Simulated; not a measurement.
# GeIrRu3: what a guessed cell relaxes into, part 2 of 2

Where does this trial cell of GeIrRu3 go when cell and atoms are let free?

DFT PBE, scalar-relativistic, plane waves, PAW. The steps go on from the part before.

**4. Spin check on a coarse mesh**

input.yaml reads:

```yaml
crystal:
  lattice:
    - [4.6735309322, 0.0, 0.0]
    - [0.0, 4.6735309322, 0.0]
    - [0.0, 0.0, 4.6735309322]
  atoms:
    - { symbol: Ge, position: [0.0, 0.0, 0.0] }
    - { symbol: Ru, position: [0.0, 0.5, 0.5], spin: 1.0 }
    - { symbol: Ru, position: [0.5, 0.0, 0.5], spin: 1.0 }
    - { symbol: Ru, position: [0.5, 0.5, 0.0], spin: 1.0 }
    - { symbol: Ir, position: [0.5, 0.5, 0.5], spin: 1.0 }
basis:
  ecutwfc: 420
kpoints:
  mp_grid: { grid: [4, 4, 4] }
hamiltonian:
  xc: pbe
scf:
  occupations: { method: gaussian, width: 0.1 }
  lower_state_search: "off"
output:
  forces: true
  stress: true
  eigenvalues: true
  populations: true
magnetization:
  spin_polarized: true
```

Command:

```sh
$ dft run input.yaml --threads 1 --pin off --max-ram 2560MiB --backend cpu --events-out ev --progress --plain --runs-dir out
```

What it wrote, cut to the lines that bear on the results:

```text
[...]
SCF converged after 22 iterations
Magnetization: 0.0000 μB (39.5000 up, 39.5000 down)
Absolute magnetization: 0.0000 μB (∫|ρ↑−ρ↓|, with the PAW one-centre terms)
Spin contamination: 0.0000 ħ² per cell (⟨S²⟩ above its minimum at these occupations)
Per-site moments (μB) at R_I (Å): [(4.928426659884434e-7, 1.3631827333755293), (2.942015833996761e-6, 0.9639157547662501), (2.942015833836737e-6, 0.9639157547662501), (2.9420158339859808e-6, 0.9639157547662501), (9.248273610378664e-7, 0.9639157547662501)]
Free energy (F): -33858.000686 eV
[...]
E sigma→0 (E₀):  -33857.987188 eV
Entropy (-TS):   -0.026996 eV (-5.399 meV/atom)
Fermi energy:    13.827705 eV
[...]
--- Forces (eV/Å), atoms counted from 1 ---
  atom   1  Ge    -0.00000000     0.00000000    -0.00000000
  atom   2  Ru     0.00000000     0.00000000     0.00000000
  atom   3  Ru    -0.00000000    -0.00000000     0.00000000
  atom   4  Ru     0.00000000     0.00000000    -0.00000000
  atom   5  Ir     0.00000000    -0.00000000     0.00000000
[...]
--- Stress (GPa, compression-positive) ---
       -0.039797       0.000000       0.000000
        0.000000      -0.039797       0.000000
        0.000000       0.000000      -0.039797
  P = ⅓ Tr σ = -0.0398 GPa (-0.398 kbar)
--- Band table (eV; the first three rows and the last of 20) ---
[...]
--- Löwdin populations: 5 sites ---
  site symbol       q [e]    m [muB]
     0     Ge     14.1284     0.0000
     1     Ru     15.9760     0.0000
     2     Ru     15.9760     0.0000
     3     Ru     15.9760     0.0000
     4     Ir     16.5944     0.0000
  spilling = 0.004421 (of n_electrons = 79.000000)
```

Wall time 3.7 s (1 thread of AMD EPYC 9R45 (Zen 5), shared host); peak memory 0.49 GiB.

Site by site:

| atom | Löwdin electrons |
| --- | --- |
| Ge1 | 14.13 |
| Ru2 | 15.98 |
| Ru3 | 15.98 |
| Ru4 | 15.98 |
| Ir5 | 16.59 |

The Löwdin counts miss 0.35 of the 79 electrons, which the atomic orbitals do not span, so they are no charges.

The same cell is solved with trial moments on Ir and Ru. The largest site moment that stays is 0.00 μB and the cell's total 0.00 μB. The workflow keeps spin only above 0.25 μB on a site, so the next run goes without spin.

**5. Relaxation on the finer mesh**

The end of the coarse run is made exact in the group found at a tolerance of 0.06 Å and reduced to its primitive cell.

input.yaml reads:

```yaml
crystal:
  lattice:
    - [4.6735309322, 0.0, 0.0]
    - [0.0, 4.6735309322, 0.0]
    - [0.0, 0.0, 4.6735309322]
  atoms:
    - { symbol: Ge, position: [0.0, 0.0, 0.0] }
    - { symbol: Ru, position: [0.0, 0.5, 0.5] }
    - { symbol: Ru, position: [0.5, 0.0, 0.5] }
    - { symbol: Ru, position: [0.5, 0.5, 0.0] }
    - { symbol: Ir, position: [0.5, 0.5, 0.5] }
basis:
  ecutwfc: 420
kpoints:
  mp_grid: { grid: [8, 8, 8] }
hamiltonian:
  xc: pbe
scf:
  occupations: { method: gaussian, width: 0.1 }
output:
  forces: true
  stress: true
  eigenvalues: true
  write_density: true
  write_potential: true
  elf: true
  volumetric_format: npy
relax:
  adjacent_minimum: "off"
  f_tol: 0.01
  max_steps: 80
  cell: { stress_tol: 0.05 }
```

Command:

```sh
$ dft run input.yaml --threads 1 --pin off --max-ram 2560MiB --backend cpu --events-out ev --progress --plain --runs-dir out
```

What it wrote, cut to the lines that bear on the results:

```text
Warning: RAYON_NUM_THREADS=1 ignored (pool sized by the plan → 1); use --threads N
[...]
Pseudopotentials: kind: paw
Pseudopotential: Ge, paw, valence charge 14, recommended cutoff 420 eV (normal), Ge.paw
Pseudopotential: Ru, paw, valence charge 16, recommended cutoff 420 eV (normal), Ru.paw
Pseudopotential: Ir, paw, valence charge 17, recommended cutoff 420 eV (normal), Ir.paw
Functional definition: PBE
[...]
Crystal: 5 atoms, lattice volume = 102.079 Å³
Basis set: ecut = 420 eV, 1935 PW (Γ), exchange–correlation on 64×64×64 points (8 copies of the dense FFT grid, shifted against one another)
Bands: 48, of which v1, the nominal top of the filled ones, is band 40 counted from 1 (39 counted from 0)
Symmetry: 48 space group operations
Space group: Pm-3m (ITA 221), of the structure as read, at distance tolerance 4.7e-5 Å
k-points: 35 of 512
[...]
--- Stress (GPa, compression-positive) ---
       -0.006944       0.000000       0.000000
        0.000000      -0.006944       0.000000
        0.000000       0.000000      -0.006944
  P = ⅓ Tr σ = -0.0069 GPa (-0.069 kbar)
--- Band table (eV; the first three rows and the last of 35) ---
[...]
--- Relaxed structure (3 steps of the walk, 3 accepted, 1 SCFs on fresh bases) ---
  F+E_penalty+E_count = -33857.88044600 eV   max|allowed force component| = 2.076e-29 eV/Å   (the final SCF, on the basis selected at the relaxed cell)
  cell:  # Å, volume = 102.7746 Å³
    - [4.684126077762184, 1.0030885127016852e-34, 1.2839532962581572e-34]
    - [3.611118645726067e-35, 4.684126077762184, 0.0]
    - [-3.851859888774472e-34, 0.0, 4.684126077762184]
  atoms:
    - { symbol: Ge, position: [1.1804750838631406e-36, -2.360950167913679e-37, -1.249321698317057e-47] }
    - { symbol: Ru, position: [-1.0731591669864892e-37, 0.5, 0.5] }
    - { symbol: Ru, position: [0.5, 3.21947750516819e-38, 0.5] }
    - { symbol: Ru, position: [0.5, 0.5, 2.682897918539739e-38] }
    - { symbol: Ir, position: [0.5, 0.5, 0.5] }
```

Run time: 11 s. Hardware: 1 thread of AMD EPYC 9R45 (Zen 5), shared host; peak memory 0.53 GiB.

Step by step:

| step | E - E(step 1) (eV/cell) | largest force component (eV/Å) | pressure (GPa) | volume (Å³) |
| --- | --- | --- | --- | --- |
| 1 | 0.0000 | 0.0000 | 0.92 | 102.08 |
| 2 | -0.0012 | 0.0000 | -0.41 | 103.09 |
| 3 | -0.0018 | 0.0000 | -0.01 | 102.77 |
| 4 | -0.0020 | 0.0000 | -0.01 | 102.77 |

Step 1 is the start. Step 4 repeats the geometry before it on a plane-wave basis chosen anew for that cell, so its energy need not be comparable with the rows above.

|  | before | after | change |
| --- | --- | --- | --- |
| a (Å) | 4.674 | 4.684 | +0.2 % |
| b (Å) | 4.674 | 4.684 | +0.2 % |
| c (Å) | 4.674 | 4.684 | +0.2 % |
| volume (Å³/atom) | 20.42 | 20.55 | +0.7 % |
| shortest distance (Å) | 2.337 | 2.342 | +0.2 % |
| space group (0.01 Å) | Pm-3m | Pm-3m | same |

The run keeps the 48 symmetry operations of the start, so it could not have lowered the symmetry.

Density in a lattice plane of the grid's cell (edges 4.68 and 4.68 Å, at 0.500 of the third edge), which holds Ru and Ir.

Ten even steps from '0' (0.04 e/Å³) to '9' (10.12 e/Å³):
```
000000001468986410000000
000000000246664200000000
000000000112321100000000
000000000001110000000000
000000000000000000000000
000000000001110000000000
321100000123332100000112
664210001246664210001246
986410001468886410001468
997420012578887521002479
986410001468886410001468
664210001246664210001246
321100000123332100000112
000000000001110000000000
000000000000000000000000
000000000001110000000000
000000000112321100000000
000000000246664200000000
000000001468986410000000
000000002489998420000000
```
Columns run along the first of these edges and rows up along the second, over one cell in 24 and 20 even steps from the bottom left corner. Atoms in the plane (fractional): Ru at (1.00, 0.50), Ru at (0.50, 0.00), Ir at (0.50, 0.50).

ELF in the same plane.

Ten even steps from ' ' (0.10) to '@' (0.68):
```
          ....::**@@@@**++**@@@@**::....        
      ..........==##%%@@@@@@%%##==..........    
    ............::==**##%%##**==::............  
  ......::::::::::::--======--::::::::::::......
..........--========----------========--........
==--::....::======--====++====--======::....::--
%%##**--::::====--==**##%%##**==--====::::--**##
@@@@@@##==::----==##@@@@@@@@@@##==----::==##@@@@
==**@@@@**----==**@@@@%%**%%@@@@**==----**@@@@**
  ==%%@@**----==##@@@@++--++@@@@##==----**@@%%==
==**@@@@**----==**@@@@%%**%%@@@@**==----**@@@@**
@@@@@@##==::----==##@@@@@@@@@@##==----::==##@@@@
%%##**--::::====--==**##%%##**==--====::::--**##
==--::....::======--====++====--======::....::--
..........--========----------========--........
  ......::::::::::::--======--::::::::::::......
    ............::==**##%%##**==::............  
      ..........==##%%@@@@@@%%##==..........    
          ....::**@@@@**++**@@@@**::....        
          ....--##@@%%--  --%%@@##--....        
```
Columns run along the first of these edges and rows up along the second, over one cell in 24 and 20 even steps from the bottom left corner. Atoms in the plane (fractional): Ru at (1.00, 0.50), Ru at (0.50, 0.00), Ir at (0.50, 0.50).

Both are smooth fields of the valence electrons: close to the nuclei they are not physical.

**6. Results**

What follows sums up all 2 parts. Changes of volume or cell count from the first structure of part 1.

| quantity | value |
| --- | --- |
| symmetry at the end (tolerance 0.05 Å) | space group Pm-3m (No. 221) |
| conventional cell | a = 4.684 Å, b = 4.684 Å, c = 4.684 Å, α = 90.00°, β = 90.00°, γ = 90.00° |
| volume | 20.55 Å³/atom |
| energy over the elements | +1.70 eV/atom |
| gap on the mesh | none (metal) |

**Reading.** The space group Pm-3m (No. 221) is kept, and the volume per atom grows by 57.8 % from the first guess. The formation energy is positive, so the separate elements lie lower. No finished test with a distortion of lower symmetry is shown, so the end may be a saddle point. Spin-orbit coupling is left out for Ir. Other magnetic orders were not searched.
